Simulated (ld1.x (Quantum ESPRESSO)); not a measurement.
# Er: generating and testing an RRKJ potential, part 2 of 2

Task: generate the file, and judge it by its errors in other configurations, its logarithmic derivatives, its ghosts and its cutoff.

ld1.x (Quantum ESPRESSO) 7.5; PBE, scalar-relativistic. Step numbers count through all parts.

## 3. Configuration tests

Er.test.in reads:

```
 &input
   title='Er', zed=68., rel=1, dft='PBE', iswitch=2,
   config='[Xe] 4f12 5d1 6s1 6p0'
 /
 &test
   file_pseudo='Er.UPF', nconf=8,
   configts(1)='4f12 5s2 5p6 5d1 6s1 6p0',
   configts(2)='4f12 5s2 5p6 5d0 6s2 6p0',
   configts(3)='4f12 5s2 5p6 5d0 6s1 6p0',
   configts(4)='4f12 5s2 5p6 5d0 6s0 6p0',
   configts(5)='4f10 5s2 5p6 5d0 6s0 6p0',
   configts(6)='4f12 5s2 5p6 5d0.5 6s1.5 6p0',
   configts(7)='4f12 5s2 5p6 5d0 6s0 6p2',
   configts(8)='4f11 5s2 5p6 5d0 6s0 6p0'
 /
```

Started as:

```
$ ld1.x < Er.test.in > Er.test.out
```

Er.test.out, the pseudopotential blocks, each with the warnings that came before it:

```text
     ---------------------- Testing the pseudopotential ----------------------

     Er
     scalar relativistic calculation

     atomic number is 68.00   valence charge is 22.00
     dft =PBE   lsd =0 sic =0 latt =0  beta=0.20 tr2=1.0E-14
     mesh =1267 r(mesh) = 100.03222 xmin = -7.00 dx = 0.01250

     n l     nl             e AE (Ry)        e PS (Ry)    De AE-PS (Ry)
     4 3     4F   1(12.00)       -0.19619       -0.19619        0.00000
     1 0     5S   1( 2.00)       -3.77184       -3.77184        0.00000
     2 1     5P   1( 6.00)       -1.90356       -1.90356       -0.00000
     3 2     5D   1( 1.00)       -0.05848       -0.05848       -0.00000
     2 0     6S   1( 1.00)       -0.27661       -0.30028        0.02367  !
     3 1     6P   1( 0.00)       -0.08826       -0.08923        0.00098

     eps = 9.0E-16  iter = 20

     Etot =  -26172.529179 Ry,  -13086.264589 Ha, -356095.400256 eV
     Etotps =  -440.497727 Ry,    -220.248864 Ha,   -5993.276896 eV

     Ekin =     446.901318 Ry,     223.450659 Ha,    6080.402183 eV
     Encl =    -767.749475 Ry,    -383.874738 Ha,  -10445.763759 eV
     Ehrt =     368.322495 Ry,     184.161248 Ha,    5011.282842 eV
     Ecxc =    -109.644128 Ry,     -54.822064 Ha,   -1491.784357 eV
     (Ecc =     -56.837695 Ry,     -28.418847 Ha,    -773.316230 eV)
     Epseu=    -378.327937 Ry,    -189.163968 Ha,   -5147.413805 eV

     ---------------------- End of pseudopotential test ----------------------

     ---------------------- Testing the pseudopotential ----------------------

     Er
     scalar relativistic calculation

     atomic number is 68.00   valence charge is 22.00
     dft =PBE   lsd =0 sic =0 latt =0  beta=0.20 tr2=1.0E-14
     mesh =1267 r(mesh) = 100.03222 xmin = -7.00 dx = 0.01250

     n l     nl             e AE (Ry)        e PS (Ry)    De AE-PS (Ry)
     4 3     4F   1(12.00)       -0.23043       -0.19830       -0.03212  !
     1 0     5S   1( 2.00)       -3.81161       -3.78355       -0.02806  !
     2 1     5P   1( 6.00)       -1.93906       -1.91413       -0.02493  !
     3 2     5D   1( 0.00)       -0.06717       -0.05459       -0.01259  !
     2 0     6S   1( 2.00)       -0.28155       -0.29564        0.01409  !
     3 1     6P   1( 0.00)       -0.08328       -0.07914       -0.00414

     eps = 6.7E-15  iter = 20

     Etot =  -26172.745710 Ry,  -13086.372855 Ha, -356098.346315 eV
     Etotps =  -440.739218 Ry,    -220.369609 Ha,   -5996.562543 eV
     dEtot_ae =      -0.216531 Ry
     dEtot_ps =      -0.241491 Ry,   Delta E=       0.024959 Ry

     Ekin =     445.927453 Ry,     222.963727 Ha,    6067.152085 eV
     Encl =    -767.454467 Ry,    -383.727234 Ha,  -10441.749970 eV
     Ehrt =     368.201455 Ry,     184.100728 Ha,    5009.636010 eV
     Ecxc =    -109.659790 Ry,     -54.829895 Ha,   -1491.997450 eV
     (Ecc =     -56.837695 Ry,     -28.418847 Ha,    -773.316230 eV)
     Epseu=    -377.753869 Ry,    -188.876935 Ha,   -5139.603218 eV

     ---------------------- End of pseudopotential test ----------------------

     ---------------------- Testing the pseudopotential ----------------------

     Er
     scalar relativistic calculation

     atomic number is 68.00   valence charge is 22.00
     dft =PBE   lsd =0 sic =0 latt =0  beta=0.20 tr2=1.0E-14
     mesh =1267 r(mesh) = 100.03222 xmin = -7.00 dx = 0.01250

     n l     nl             e AE (Ry)        e PS (Ry)    De AE-PS (Ry)
     4 3     4F   1(12.00)       -0.71428       -0.70501       -0.00927  !
     1 0     5S   1( 2.00)       -4.30073       -4.29434       -0.00639  !
     2 1     5P   1( 6.00)       -2.42710       -2.42308       -0.00402
     3 2     5D   1( 0.00)       -0.48993       -0.49236        0.00243
     2 0     6S   1( 1.00)       -0.66574       -0.70905        0.04331  !
     3 1     6P   1( 0.00)       -0.40271       -0.41868        0.01597  !

     eps = 4.8E-15  iter = 16

     Etot =  -26172.276656 Ry,  -13086.138328 Ha, -356091.964506 eV
     Etotps =  -440.242083 Ry,    -220.121042 Ha,   -5989.798682 eV
     dEtot_ae =       0.252523 Ry
     dEtot_ps =       0.255644 Ry,   Delta E=      -0.003121 Ry

     Ekin =     446.718259 Ry,     223.359129 Ha,    6077.911538 eV
     Encl =    -756.265248 Ry,    -378.132624 Ha,  -10289.512886 eV
     Ehrt =     357.355694 Ry,     178.677847 Ha,    4862.071906 eV
     Ecxc =    -109.313068 Ry,     -54.656534 Ha,   -1487.280058 eV
     (Ecc =     -56.837695 Ry,     -28.418847 Ha,    -773.316230 eV)
     Epseu=    -378.737719 Ry,    -189.368860 Ha,   -5152.989183 eV

     ---------------------- End of pseudopotential test ----------------------

     ---------------------- Testing the pseudopotential ----------------------

     Er
     scalar relativistic calculation

     atomic number is 68.00   valence charge is 22.00
     dft =PBE   lsd =0 sic =0 latt =0  beta=0.20 tr2=1.0E-14
     mesh =1267 r(mesh) = 100.03222 xmin = -7.00 dx = 0.01250

     n l     nl             e AE (Ry)        e PS (Ry)    De AE-PS (Ry)
     4 3     4F   1(12.00)       -1.28158       -1.30252        0.02094  !
     1 0     5S   1( 2.00)       -4.87461       -4.89461        0.02000  !
     2 1     5P   1( 6.00)       -2.99670       -3.01780        0.02110  !
     3 2     5D   1( 0.00)       -0.99065       -1.01107        0.02042  !
     2 0     6S   1( 0.00)       -1.09388       -1.17693        0.08305  !
     3 1     6P   1( 0.00)       -0.75666       -0.81646        0.05980  !

     eps = 4.4E-15  iter = 15

     Etot =  -26171.398004 Ry,  -13085.699002 Ha, -356080.009848 eV
     Etotps =  -439.303292 Ry,    -219.651646 Ha,   -5977.025779 eV
     dEtot_ae =       1.131174 Ry
     dEtot_ps =       1.194435 Ry,   Delta E=      -0.063261 Ry

     Ekin =     447.882625 Ry,     223.941313 Ha,    6093.753557 eV
     Encl =    -743.072058 Ry,    -371.536029 Ha,  -10110.010390 eV
     Ehrt =     345.111844 Ry,     172.555922 Ha,    4695.485841 eV
     Ecxc =    -108.924312 Ry,     -54.462156 Ha,   -1481.990757 eV
     (Ecc =     -56.837695 Ry,     -28.418847 Ha,    -773.316230 eV)
     Epseu=    -380.301392 Ry,    -190.150696 Ha,   -5174.264030 eV

     ---------------------- End of pseudopotential test ----------------------

     Warning: n=3, l=2 expected 0 nodes, found 1
     Warning: n=4, l=3 expected 0 nodes, found 1
     ---------------------- Testing the pseudopotential ----------------------

     Er
     scalar relativistic calculation

     atomic number is 68.00   valence charge is 22.00
     dft =PBE   lsd =0 sic =0 latt =0  beta=0.20 tr2=1.0E-14
     mesh =1267 r(mesh) = 100.03222 xmin = -7.00 dx = 0.01250

     n l     nl             e AE (Ry)        e PS (Ry)    De AE-PS (Ry)
     4 3     4F   1(10.00)       -4.13062       -4.15802        0.02740  !
     1 0     5S   1( 2.00)       -7.30018       -7.33197        0.03179  !
     2 1     5P   1( 6.00)       -5.25451       -5.27671        0.02221  !
     3 2     5D   1( 0.00)       -2.80552       -2.67890       -0.12662  !
     2 0     6S   1( 0.00)       -2.46797       -2.68105        0.21308  !
     3 1     6P   1( 0.00)       -1.93999       -2.02333        0.08334  !

     eps = 8.4E-15  iter = 20

     Etot =  -26166.115504 Ry,  -13083.057752 Ha, -356008.137769 eV
     Etotps =  -433.981169 Ry,    -216.990585 Ha,   -5904.614607 eV
     dEtot_ae =       6.413674 Ry
     dEtot_ps =       6.516558 Ry,   Delta E=      -0.102884 Ry

     Ekin =     412.489852 Ry,     206.244926 Ha,    5612.210341 eV
     Encl =    -685.890492 Ry,    -342.945246 Ha,   -9332.015557 eV
     Ehrt =     294.708072 Ry,     147.354036 Ha,    4009.707587 eV
     Ecxc =    -105.267073 Ry,     -52.633537 Ha,   -1432.231493 eV
     (Ecc =     -56.837695 Ry,     -28.418847 Ha,    -773.316230 eV)
     Epseu=    -350.021527 Ry,    -175.010764 Ha,   -4762.285485 eV

     ---------------------- End of pseudopotential test ----------------------

     ---------------------- Testing the pseudopotential ----------------------

     Er
     scalar relativistic calculation

     atomic number is 68.00   valence charge is 22.00
     dft =PBE   lsd =0 sic =0 latt =0  beta=0.20 tr2=1.0E-14
     mesh =1267 r(mesh) = 100.03222 xmin = -7.00 dx = 0.01250

     n l     nl             e AE (Ry)        e PS (Ry)    De AE-PS (Ry)
     4 3     4F   1(12.00)       -0.20850       -0.19542       -0.01309  !
     1 0     5S   1( 2.00)       -3.78669       -3.77569       -0.01100  !
     2 1     5P   1( 6.00)       -1.91647       -1.90689       -0.00959  !
     3 2     5D   1( 0.50)       -0.05991       -0.05545       -0.00447
     2 0     6S   1( 1.50)       -0.27684       -0.29697        0.02013  !
     3 1     6P   1( 0.00)       -0.08448       -0.08379       -0.00069

     eps = 6.0E-15  iter = 25

     Etot =  -26172.637897 Ry,  -13086.318949 Ha, -356096.879448 eV
     Etotps =  -440.618565 Ry,    -220.309283 Ha,   -5994.920986 eV
     dEtot_ae =      -0.108719 Ry
     dEtot_ps =      -0.120838 Ry,   Delta E=       0.012120 Ry

     Ekin =     446.417266 Ry,     223.208633 Ha,    6073.816320 eV
     Encl =    -767.646677 Ry,    -383.823339 Ha,  -10444.365115 eV
     Ehrt =     368.302011 Ry,     184.151005 Ha,    5011.004133 eV
     Ecxc =    -109.652527 Ry,     -54.826264 Ha,   -1491.898638 eV
     (Ecc =     -56.837695 Ry,     -28.418847 Ha,    -773.316230 eV)
     Epseu=    -378.038637 Ry,    -189.019319 Ha,   -5143.477686 eV

     ---------------------- End of pseudopotential test ----------------------

     ---------------------- Testing the pseudopotential ----------------------

     Er
     scalar relativistic calculation

     atomic number is 68.00   valence charge is 22.00
     dft =PBE   lsd =0 sic =0 latt =0  beta=0.20 tr2=1.0E-14
     mesh =1267 r(mesh) = 100.03222 xmin = -7.00 dx = 0.01250

     n l     nl             e AE (Ry)        e PS (Ry)    De AE-PS (Ry)
     4 3     4F   1(12.00)       -0.44195       -0.44332        0.00137
     1 0     5S   1( 2.00)       -4.03097       -4.03228        0.00130
     2 1     5P   1( 6.00)       -2.15582       -2.15807        0.00225
     3 2     5D   1( 0.00)       -0.21525       -0.21433       -0.00092
     2 0     6S   1( 0.00)       -0.39589       -0.42965        0.03376  !
     3 1     6P   1( 2.00)       -0.17079       -0.16962       -0.00117

     eps = 2.2E-15  iter = 17

     Etot =  -26172.321736 Ry,  -13086.160868 Ha, -356092.577850 eV
     Etotps =  -440.261010 Ry,    -220.130505 Ha,   -5990.056193 eV
     dEtot_ae =       0.207443 Ry
     dEtot_ps =       0.236717 Ry,   Delta E=      -0.029274 Ry

     Ekin =     447.709688 Ry,     223.854844 Ha,    6091.400622 eV
     Encl =    -762.076565 Ry,    -381.038282 Ha,  -10368.579878 eV
     Ehrt =     363.023862 Ry,     181.511931 Ha,    4939.191268 eV
     Ecxc =    -109.466159 Ry,     -54.733080 Ha,   -1489.362970 eV
     (Ecc =     -56.837695 Ry,     -28.418847 Ha,    -773.316230 eV)
     Epseu=    -379.451836 Ry,    -189.725918 Ha,   -5162.705236 eV

     ---------------------- End of pseudopotential test ----------------------

     ---------------------- Testing the pseudopotential ----------------------

     Er
     scalar relativistic calculation

     atomic number is 68.00   valence charge is 22.00
     dft =PBE   lsd =0 sic =0 latt =0  beta=0.20 tr2=1.0E-14
     mesh =1267 r(mesh) = 100.03222 xmin = -7.00 dx = 0.01250

     n l     nl             e AE (Ry)        e PS (Ry)    De AE-PS (Ry)
     4 3     4F   1(11.00)       -2.60479       -2.62681        0.02203  !
     1 0     5S   1( 2.00)       -6.02604       -6.04702        0.02099  !
     2 1     5P   1( 6.00)       -4.06990       -4.08966        0.01976  !
     3 2     5D   1( 0.00)       -1.83607       -1.80257       -0.03351  !
     2 0     6S   1( 0.00)       -1.74015       -1.87327        0.13312  !
     3 1     6P   1( 0.00)       -1.30360       -1.37752        0.07392  !

     eps = 4.5E-16  iter = 17

     Etot =  -26169.471292 Ry,  -13084.735646 Ha, -356053.795591 eV
     Etotps =  -437.358290 Ry,    -218.679145 Ha,   -5950.562685 eV
     dEtot_ae =       3.057886 Ry
     dEtot_ps =       3.139437 Ry,   Delta E=      -0.081550 Ry

     Ekin =     432.747206 Ry,     216.373603 Ha,    5887.825688 eV
     Encl =    -716.007870 Ry,    -358.003935 Ha,   -9741.783347 eV
     Ehrt =     320.834617 Ry,     160.417308 Ha,    4365.177337 eV
     Ecxc =    -107.278003 Ry,     -53.639002 Ha,   -1459.591589 eV
     (Ecc =     -56.837695 Ry,     -28.418847 Ha,    -773.316230 eV)
     Epseu=    -367.654241 Ry,    -183.827120 Ha,   -5002.190774 eV

     ---------------------- End of pseudopotential test ----------------------
```

Energies count from the reference configuration 4f12 5s2 5p6 5d1 6s1 6p0; the error is all-electron less pseudo. A star marks tests that logged a warning.

| valence configuration | charge | ΔE all-electron (eV) | error AE − PS (meV) |
| --- | --- | --- | --- |
| 4f12 5s2 5p6 5d0 6s2 6p0 | 0 | -2.946 | +340 |
| 4f12 5s2 5p6 5d0 6s1 6p0 | +1 | 3.436 | -42 |
| 4f12 5s2 5p6 5d0 6s0 6p0 | +2 | 15.390 | -861 |
| 4f10 5s2 5p6 5d0 6s0 6p0 * | +4 | 87.262 | -1400 |
| 4f12 5s2 5p6 5d0.5 6s1.5 6p0 | 0 | -1.479 | +165 |
| 4f12 5s2 5p6 5d0 6s0 6p2 | 0 | 2.822 | -398 |
| 4f11 5s2 5p6 5d0 6s0 6p0 | +3 | 41.605 | -1110 |

## 4. Logarithmic derivatives

Taken from the files of the generation run. The phase is arctan(r·u′/u) with u = r·R, unwrapped, with energies in Ry. A pole is an energy at which the radial function vanishes at the test radius. The pseudo phase is shifted by a multiple of π to meet the all-electron one at the reference energy. Levels narrower than the energy grid can be missing from the poles. The last column is the largest difference on the grid between −1 and +1 Ry.

```tsv
channel	radius (bohr)	reference (Ry)	poles AE	poles PS	window around the reference with phases within 0.05 rad (Ry)	largest difference near zero (rad)
s	4.10	-3.77	-3.77, 0.36, 3.77	-3.77, 0.25, 3.17	below -0.6	0.230
p	4.10	-1.90	-1.89, 1.08, 4.74	-1.89, 1.05, 4.65	below 2.2	0.026
d	4.10	-0.06	0.20, 2.49	0.20, 3.05	below 0.7	0.059
f	4.10	-0.20	-0.19, 1.86, 4.72	-0.19, 1.85, 4.78	the whole range	0.006
```

Phases (rad) along the scan:

| E (Ry) | s AE | s PS | f AE | f PS |
| --- | --- | --- | --- | --- |
| -6.00 | 1.467 | 1.467 | 1.474 | 1.474 |
| -5.48 | 1.462 | 1.462 | 1.470 | 1.470 |
| -4.96 | 1.456 | 1.456 | 1.465 | 1.465 |
| -4.44 | 1.449 | 1.449 | 1.460 | 1.460 |
| -3.92 | 1.439 | 1.439 | 1.453 | 1.453 |
| -3.40 | -1.712 | -1.712 | 1.446 | 1.446 |
| -2.88 | -1.727 | -1.727 | 1.436 | 1.436 |
| -2.36 | -1.748 | -1.748 | 1.424 | 1.424 |
| -1.84 | -1.780 | -1.780 | 1.408 | 1.408 |
| -1.32 | -1.839 | -1.840 | 1.386 | 1.386 |
| -0.80 | -2.007 | -2.018 | 1.351 | 1.351 |
| -0.28 | -3.708 | -3.938 | 1.272 | 1.272 |
| 0.24 | -4.662 | -4.709 | -1.988 | -1.988 |
| 0.76 | -4.827 | -4.885 | -2.826 | -2.832 |
| 1.28 | -5.011 | -5.242 | -4.443 | -4.446 |
| 1.80 | -6.021 | -7.285 | -4.696 | -4.697 |
| 2.32 | -7.537 | -7.705 | -4.834 | -4.836 |
| 2.84 | -7.737 | -7.812 | -5.150 | -5.154 |
| 3.36 | -7.814 | -7.876 | -7.371 | -7.361 |
| 3.88 | -7.863 | -7.938 | -7.726 | -7.722 |
| 4.40 | -7.907 | -8.049 | -7.818 | -7.813 |
| 4.92 | -7.961 | -8.708 | -7.874 | -7.868 |

## 5. Cutoff and ghost test in a Bessel basis

A separate test, outside the generator: the pseudo-atom's Hamiltonian at the reference potential is diagonalised in spherical Bessel functions j_l(qr) that vanish at 20 bohr, with q² up to the cutoff.

All-electron valence levels (Ry): 5p -1.9036, 6p -0.0883, 5d -0.0585, 4f -0.1962, 5s -3.7718, 6s -0.2766. The lowest levels of each channel (Ry) by cutoff; the last column sums, over occupied levels, occupation times the distance from the level at 400 Ry. A positive value at high cutoff is not a bound level.

| cutoff (Ry) | p #1 | p #2 | d #1 | f #1 | s #1 | s #2 | Σ f·Δε (mRy) |
| --- | --- | --- | --- | --- | --- | --- | --- |
| 8 | -1.7191 | -0.0790 | -0.0524 | 0.0774 | -3.5737 | -0.2882 | 4803.7 |
| 18 | -1.9030 | -0.0889 | -0.0584 | 0.0774 | -3.7257 | -0.2943 | 3383.8 |
| 35 | -1.9036 | -0.0891 | -0.0584 | 0.0774 | -3.7626 | -0.2998 | 3301.4 |
| 55 | -1.9036 | -0.0891 | -0.0584 | 0.0774 | -3.7711 | -0.3001 | 3284.1 |
| 90 | -1.9036 | -0.0891 | -0.0584 | 0.0774 | -3.7717 | -0.3003 | 3282.6 |
| 140 | -1.9036 | -0.0891 | -0.0584 | 0.0774 | -3.7718 | -0.3003 | 3282.1 |
| 230 | -1.9036 | -0.0891 | -0.0584 | -0.1931 | -3.7719 | -0.3003 | 36.4 |
| 400 | -1.9036 | -0.0891 | -0.0584 | -0.1962 | -3.7719 | -0.3003 | 0.0 |

The sum stays within 10 mRy only somewhere over 300 Ry and within 1 mRy only somewhere over 300 Ry. The sum leaves out empty levels, which can need more. Ghost test: no level below the all-electron spectrum of its channel (p, d, f, s tested).

## 6. What came out

The summary covers parts 1 to 2.

| quantity | value |
| --- | --- |
| cutoffs for 10 and 1 mRy, occupied levels | over 300 Ry and over 300 Ry |
| bound ghosts | none found |
| largest miss of a reference level | 322 meV (6s) |
| largest test error (AE − PS) | -1400 meV, for 4f10 5s2 5p6 5d0 6s0 6p0 (this test logged a warning) |
| largest phase difference near zero energy, channels read | 0.230 rad |

In words: Already in the reference configuration the 6s level is off by 322 meV; it has no partial wave or projector of its own. By total energies transferability is poor: the largest error is 1400 meV on 87.3 eV, for 4f10 5s2 5p6 5d0 6s0 6p0. That test lies far up in energy; among those under 40 eV, nearer to bonding, the largest error is 861 meV. By its cutoff, over 300 Ry for the looser tolerance, it is very hard. The slowest occupied level is 4f: taken alone it needs 300 Ry to come within 1 mRy, against 55 Ry for 5s. No bound ghost shows below the valence levels. Of the channels read, s scatters worst near zero energy, by up to 0.23 rad.

The calculation behind this took 2 s of wall time on one thread of Arm Neoverse V2. The machine was shared with other jobs, which can slow a run.
